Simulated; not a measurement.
# MnBr2: the cost of one run

Program: an electronic-structure code. Level of theory: reference: DFT r2SCAN, plane waves, PAW, scalar-relativistic, no spin polarisation. These are calculated values, not measurements.

## 1. The starting structure

Symmetry: P-3m1, No. 164, trigonal system. Conventional cell: a = 3.798 Å, b = 3.798 Å, c = 6.226 Å, α = 90.00°, β = 90.00°, γ = 120.00°. Around Mn (site symmetry -3m) lie 6 Br at 2.69 Å. Around Br (site symmetry 3m) lie 3 Mn at 2.69 Å.

Structure file:

```
CELL_PARAMETERS angstrom
3.79751 0.00000 0.00000
-1.89876 3.28874 0.00000
0.00000 0.00000 6.22573
ATOMIC_POSITIONS crystal
Mn 0.00000 0.00000 0.00000
Br 0.33333 0.66667 0.25000
Br 0.66667 0.33333 0.75000
```

## 2. Reference

File input.yaml:

```yaml
crystal:
  lattice:
    - [3.797511, 0.0, 0.0]
    - [-1.898755, 3.288745, 0.0]
    - [0.0, 0.0, 6.225727]
  atoms:
    - { symbol: Mn, position: [0.0, 0.0, 0.0] }
    - { symbol: Br, position: [0.33333, 0.66667, 0.25] }
    - { symbol: Br, position: [0.66667, 0.33333, 0.75] }
  symmetry: { tolerance: 0.0003 }
kpoints:
  mp_grid: { grid: [6, 6, 3], shift: [0, 0, 0] }
magnetization:
  spin_polarized: false
scf:
  occupations: { method: fermi_dirac }
hamiltonian:
  pseudopotentials: { kind: paw }
  xc: r2scan
basis:
  ecutwfc: 500
output:
  forces: true
  stress: true
  eigenvalues: true
  write_density: true
  write_potential: true
  elf: true
  volumetric_format: npy
```

Run with:

```bash
> dft run input.yaml --threads 1 --pin off --max-ram 2560MiB --backend cpu --events-out ev --progress --plain --runs-dir out
```

Q: Estimate wall time and peak memory on 1 thread of Intel Xeon Platinum 8559C (Emerald Rapids), shared host.

About 5.2 s, with a peak of 0.64 GiB.
